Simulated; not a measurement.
# CH4BClSe: the cost of one run

The runs use an electronic-structure code, Gaussian basis; the settings change from run to run.

## Step 1: The molecule

The structure was relaxed beforehand with PBE0-D4/def2-TZVP.

SMILES `C[Se]BCl`, 8 atoms, charge 0, spin multiplicity 1.

Atoms are counted from 1 here; the program's logs count them from 0.

Bond lengths: C1–Se2 1.951 Å, C1–H5 1.088 Å, C1–H6 1.088 Å, C1–H7 1.088 Å, Se2–B3 1.903 Å, B3–Cl4 1.746 Å, B3–H8 1.191 Å. Angles: Se2–C1–H5 108.7°, Se2–C1–H6 109.0°, Se2–C1–H7 108.7°, H5–C1–H6 110.2°, H5–C1–H7 110.0°, H6–C1–H7 110.2°, C1–Se2–B3 99.9°, Se2–B3–Cl4 119.7°, Se2–B3–H8 120.9°, Cl4–B3–H8 119.5°.

## Step 2: B2PLYP/cc-pVDZ

Set apart from the defaults: atoms shaken by 0.03 Å, high accuracy.

Contents of in.yaml:

```yaml
crystal:
  periodic: [false, false, false]
  atoms:
    - {symbol: C, position_ang: [-0.051753, 1.334738, 0.182381]}
    - {symbol: Se, position_ang: [1.197970, -0.070598, 0.220273]}
    - {symbol: B, position_ang: [0.031324, -1.538987, -0.151188]}
    - {symbol: Cl, position_ang: [0.760579, -3.153609, -0.370129]}
    - {symbol: H, position_ang: [0.192828, 2.093954, -0.485581]}
    - {symbol: H, position_ang: [-1.015419, 0.935582, -0.067934]}
    - {symbol: H, position_ang: [-0.084535, 1.802764, 1.191266]}
    - {symbol: H, position_ang: [-1.081295, -1.410741, -0.441074]}
basis:
  gaussian: {orbitals: cc-pVDZ}
hamiltonian: {xc: {name: B2PLYP}}
accuracy: high
```

Launch:

```console
dft run in.yaml --threads 4 --pin off --events-out ev --progress --plain --max-ram 10444MiB
```

**Question.** How long does this run take on 4 threads of Arm Neoverse V1, shared host, and how much memory does it need?

About 4.3 s, with a peak of 0.37 GiB.
